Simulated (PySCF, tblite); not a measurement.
# C₄H₃BF₂O: geometry, infrared bands and NMR shifts

Wanted: the infrared bands and NMR shifts of C₄H₃BF₂O (`C=C1OC=C1B(F)F`), by calculation.

Computed with tblite 0.8.0 and PySCF 2.14.0, with density-fitted response routines of our own, on a single molecule in the gas phase. Atoms count from 0, in the outputs and in this text.

## (1) The starting structure

11 atoms, charge 0, multiplicity 1; geometry from: force field or distance geometry start.

Bonds of the start (Å): C0–C1 1.33, C1–O2 1.36, O2–C3 1.40, C3–C4 1.35, C4–B5 1.56, B5–F6 1.44, B5–F7 1.45, C4–C1 1.44, C0–H8 1.08, C0–H9 1.10, C3–H10 1.07.

## (2) Relaxing the molecule with GFN2-xTB

The job: settings as JSON, then the geometry in Å.

```
{"job": {"kind": "relax", "xc": "GFN2-xTB", "basis": "xTB"}, "charge": 0, "multiplicity": 1}
C     -1.214100    -0.664400     1.421900
C     -0.898000     0.062100     0.348200
O     -1.532100     0.952900    -0.456300
C     -0.375700     1.119800    -1.229300
C      0.287600     0.242900    -0.442600
B      1.736000    -0.325700    -0.439100
F      2.135300    -1.276100     0.570200
F      2.700400     0.105800    -1.430300
H     -0.489000    -1.314900     1.889300
H     -2.227300    -0.600300     1.833400
H     -0.117500     1.700500    -2.091300
```

Command:

```bash
> OMP_NUM_THREADS=1 python probes_run.py task.json out
```

The driver reads the jobs from task.json and runs them one after another.

What it wrote:

```text
step      E/eV     max force
  0    -675.90389    4.432
  1    -676.46252    2.220
  2    -676.61522    1.836
  3    -676.68876    0.710
  4    -676.72118    0.430
  5    -676.73651    0.365
  6    -676.74489    0.387
  7    -676.75862    0.357
  8    -676.76913    0.260
  9    -676.77369    0.154
 10    -676.77543    0.124
 11    -676.77656    0.108
 12    -676.77815    0.159
 13    -676.78039    0.187
 14    -676.78298    0.162
 15    -676.78495    0.115
 16    -676.78593    0.067
 17    -676.78640    0.067
 18    -676.78669    0.047
 19    -676.78684    0.028
 20    -676.78691    0.023
 21    -676.78698    0.024
 22    -676.78704    0.024
 23    -676.78710    0.024
 24    -676.78715    0.026
 25    -676.78722    0.033
 26    -676.78734    0.045
 27    -676.78753    0.045
 28    -676.78773    0.035
 29    -676.78787    0.034
 30    -676.78799    0.029
 31    -676.78813    0.041
 32    -676.78827    0.039
 33    -676.78836    0.021
 34    -676.78838    0.008
```

Step by step: (not every step is listed)

```
step  energy from step 0 (eV)  largest force (eV/Å)
   0                   0.0000                4.4325
   1                  -0.5586                2.2197
   2                  -0.7113                1.8363
   3                  -0.7849                0.7101
   4                  -0.8173                0.4304
   5                  -0.8326                0.3646
   6                  -0.8410                0.3866
   7                  -0.8547                0.3567
   8                  -0.8652                0.2603
  10                  -0.8715                0.1239
  12                  -0.8743                0.1591
  14                  -0.8791                0.1620
  16                  -0.8820                0.0669
  18                  -0.8828                0.0468
  20                  -0.8830                0.0229
  22                  -0.8832                0.0239
  24                  -0.8833                0.0262
  26                  -0.8834                0.0455
  28                  -0.8838                0.0355
  29                  -0.8840                0.0340
  30                  -0.8841                0.0287
  31                  -0.8842                0.0405
  32                  -0.8844                0.0391
  33                  -0.8845                0.0208
  34                  -0.8845                0.0085
```

Distances of close pairs at the start and the end, largest changes first:

```
 bond  before (Å)  after (Å)  change (Å)
B5–F7       1.449      1.323      -0.126
B5–F6       1.443      1.323      -0.120
C1–O2       1.358      1.420      +0.063
C1–C4       1.437      1.481      +0.044
C4–B5       1.556      1.520      -0.036
O2–C3       1.401      1.367      -0.034
C0–H9       1.095      1.076      -0.020
C0–C1       1.334      1.315      -0.020
```

The next job starts from the end point, and lists it.

## (3) Harmonic vibrations with GFN2-xTB

The job: settings as JSON, then the geometry in Å.

```
{"job": {"kind": "ir", "xc": "GFN2-xTB", "basis": "xTB"}, "charge": 0, "multiplicity": 1}
C     -1.264969    -0.638258     1.412888
C     -0.827242     0.025402     0.365667
O     -1.527228     0.947596    -0.456899
C     -0.373186     1.077043    -1.177359
C      0.392139     0.208882    -0.454449
B      1.813190    -0.331385    -0.459957
F      2.250700    -1.207604     0.429130
F      2.714453     0.033788    -1.356421
H     -0.607532    -1.306523     1.938263
H     -2.276139    -0.528673     1.763118
H     -0.288762     1.722401    -2.029945
```

What it wrote:

```text
mode    cm-1     km/mol
  1      66.7      0.02
  2      95.6      1.46
  3     159.0      6.13
  4     233.0      6.75
  5     270.7      4.79
  6     353.2      6.40
  7     447.7      0.57
  8     525.2     79.92
  9     605.1     15.59
 10     680.0     59.46
 11     716.4      1.52
 12     778.5     14.69
 13     801.8      9.39
 14     876.5     14.77
 15     896.2     24.78
 16    1004.1     19.86
 17    1050.6    146.17
 18    1106.9    186.41
 19    1217.6    300.86
 20    1254.4    365.58
 21    1328.4     77.47
 22    1353.6      0.35
 23    1580.3    381.80
 24    1774.2     28.45
 25    3119.5      0.55
 26    3153.2      2.75
 27    3161.4      2.39
```

The strongest bands and the atoms that carry them (share of the mass-weighted mode):

```
cm⁻¹  km/mol                               atoms
 525    79.9                             B5 74 %
 680    59.5                    C1 41 %, C4 30 %
1051   146.2          H10 54 %, C4 15 %, O2 15 %
1107   186.4           B5 20 %, C4 19 %, C1 17 %
1218   300.9  C3 27 %, O2 19 %, C1 16 %, C4 13 %
1254   365.6           B5 71 %, F7 13 %, F6 12 %
1328    77.5           B5 38 %, C3 23 %, C4 10 %
1580   381.8                    C4 59 %, C3 25 %
```

## (4) Shielding tensors: PBE0/pcSseg-1

Same as in step 3 but for these lines:

```diff
@@ -1,2 +1,2 @@
-{"job": {"kind": "ir", "xc": "GFN2-xTB", "basis": "xTB"}, "charge": 0, "multiplicity": 1}
+{"job": {"kind": "nmr", "xc": "PBE0", "basis": "pcSseg-1"}, "charge": 0, "multiplicity": 1}
 C     -1.264969    -0.638258     1.412888
```

Method: GIAO PBE0/pcSseg-1 NMR shielding, non-relativistic, gas phase.

What it wrote:

```text
coarse grid: 10552 points
cycle   1  E = -453.3312716751  dE =  1.422e+00  |g| = 7.926e-01  |ddm| = 3.206e+00
cycle   2  E = -453.1880730644  dE =  1.432e-01  |g| = 1.206e+00  |ddm| = 1.145e+00
cycle   3  E = -453.4392155429  dE = -2.511e-01  |g| = 1.374e-01  |ddm| = 7.513e-01
cycle   4  E = -453.4434052666  dE = -4.190e-03  |g| = 5.013e-02  |ddm| = 1.452e-01
cycle   5  E = -453.4439065982  dE = -5.013e-04  |g| = 1.249e-02  |ddm| = 3.458e-02
cycle   6  E = -453.4439357276  dE = -2.913e-05  |g| = 3.875e-03  |ddm| = 1.041e-02
cycle   7  E = -453.4439390118  dE = -3.284e-06  |g| = 9.670e-04  |ddm| = 3.183e-03
final grid: 106576 points
cycle   8  E = -453.5104449984  dE = -4.157e-05  |g| = 1.156e-02  |ddm| = 2.641e-02
cycle   9  E = -453.5103963878  dE =  4.861e-05  |g| = 2.003e-02  |ddm| = 1.701e-02
cycle  10  E = -453.5104677979  dE = -7.141e-05  |g| = 2.041e-03  |ddm| = 1.204e-02
cycle  11  E = -453.5104687273  dE = -9.295e-07  |g| = 4.500e-04  |ddm| = 1.734e-03
cycle  12  E = -453.5104687685  dE = -4.120e-08  |g| = 1.768e-04  |ddm| = 4.657e-04
cycle  13  E = -453.5104687764  dE = -7.860e-09  |g| = 4.762e-05  |ddm| = 1.725e-04
cycle  14  E = -453.5104687769  dE = -5.330e-10  |g| = 1.480e-05  |ddm| = 4.892e-05
converged SCF energy = -453.5104687769

GIAO shielding tensors (ppm)
atom      isotropic    diamagn.    paramagn.     s11        s22        s33       span
  0 C       88.416     256.228    -167.812      5.559     92.261    167.427    161.868
  1 C       15.398     259.165    -243.767    -82.388     52.612     75.970    158.358
  2 O       73.472     401.642    -328.170    -45.499     56.924    208.992    254.490
  3 C       -0.771     254.498    -255.268   -111.825     10.688     98.825    210.651
  4 C       75.908     251.104    -175.196     -3.897     88.549    143.073    146.970
  5 B       80.595     194.697    -114.103     69.836     84.730     87.218     17.382
  6 F      264.261     469.414    -205.152    117.348    304.402    371.034    253.686
  7 F      263.057     467.117    -204.060    113.420    305.348    370.404    256.984
  8 H       26.586      31.282      -4.697     24.897     25.653     29.207      4.311
  9 H       26.543      28.185      -1.642     24.491     25.081     30.057      5.566
 10 H       23.578      30.488      -6.910     21.949     23.253     25.532      3.583
```

Run time: 30 s. Hardware: 1 thread of Arm Neoverse N1, shared host; peak memory 0.7 GiB.

Shifts follow as δ = σ(reference) − σ, with reference shieldings (ppm) from runs at the same level and on the same kind of geometry: ¹H TMS 31.72, ¹³C TMS 186.9, ¹⁹F CFCl3 170.9, ¹⁷O H2O 336.1, ¹¹B BF3·OEt2 100.1. The references are single molecules in the gas phase, so shifts against H2O, NH3, PH3, H3PO4 or CFCl3 are not on the usual liquid scales and can be off by tens of ppm. Atoms listed in one row are averaged.

```
 atoms                                                  environment  σ (ppm)  δ (ppm)  δ scaled to CDCl3
    C3                                 alkene carbon bearing oxygen     -0.8    187.7              181.3
    C1                                 alkene carbon bearing oxygen     15.4    171.5              165.5
    C4                β carbon of an enol-ether or enamine type C=C     75.9    111.0              106.4
    C0                β carbon of an enol-ether or enamine type C=C     88.4     98.5               94.2
   H10                  hydrogen on an alkene carbon bearing oxygen    23.58     8.14               7.78
    H9  hydrogen on a β carbon of an enol-ether or enamine type C=C    26.54     5.17               4.98
    H8  hydrogen on a β carbon of an enol-ether or enamine type C=C    26.59     5.13               4.94
    O2                                                 ether oxygen     73.5    262.6                  –
    B5                                       boron bonded to C, 2 F     80.6     19.5                  –
F6, F7                                         fluorine bonded to B    263.7    -92.7                  –
```

The scaled column applies a straight-line fit of computed shieldings to shifts measured in CDCl3, and one for carbons that bear F (root-mean-square error 0.16 ppm for H, 1.9 ppm for C).

Charges from the same density, by scheme (e):

```
 atoms  Mulliken    IAO  Hirshfeld  ESP fit
    C0     -0.08  -0.34      -0.10    -0.66
    C1      0.16   0.23       0.07     0.54
    O2     -0.40  -0.32      -0.11    -0.33
    C3      0.27   0.14       0.08     0.24
    C4     -0.47  -0.31      -0.15    -0.70
    B5      0.72   0.70       0.29     0.85
F6, F7     -0.30  -0.32      -0.15    -0.32
```

Mayer bond orders: C0–C1 1.98, C1–O2 0.87, O2–C3 1.05, C3–C4 1.63, C4–B5 1.02, B5–F6 1.10, B5–F7 1.11, C4–C1 0.98.

Ring of atoms C1, O2, C3, C4: NICS(0) 0.2, NICS(1) -2.0, NICS(1)zz 1.1 ppm (means of both faces).

## (5) Results

```
                                                                 quantity                          value
                                strongest single infrared mode (GFN2-xTB)          1580 cm⁻¹, 382 km/mol
                                             zero-point energy (GFN2-xTB)                  40.9 kcal/mol
                                   ¹³C shifts against TMS (PBE0/pcSseg-1)  187.7, 171.5, 111.0, 98.5 ppm
                                    ¹H shifts against TMS (PBE0/pcSseg-1)           8.14, 5.17, 5.13 ppm
                                   ¹⁷O shifts against H2O (PBE0/pcSseg-1)                      262.6 ppm
                              ¹¹B shifts against BF3·OEt2 (PBE0/pcSseg-1)                       19.5 ppm
¹⁹F shifts against CFCl3 (PBE0/pcSseg-1, means over atoms taken as alike)                      -92.7 ppm
```

In words: Over 34 steps the energy fell by 0.884 eV; of the close pairs, B5–F7 changed most, 1.449 to 1.323 Å. No mode is imaginary among the 27: a minimum at this level. The strongest single mode, at 1580 cm⁻¹, moves mainly C4. Unscaled tight-binding wavenumbers are off by several per cent, some by more. Its intensities can rank the bands wrongly.
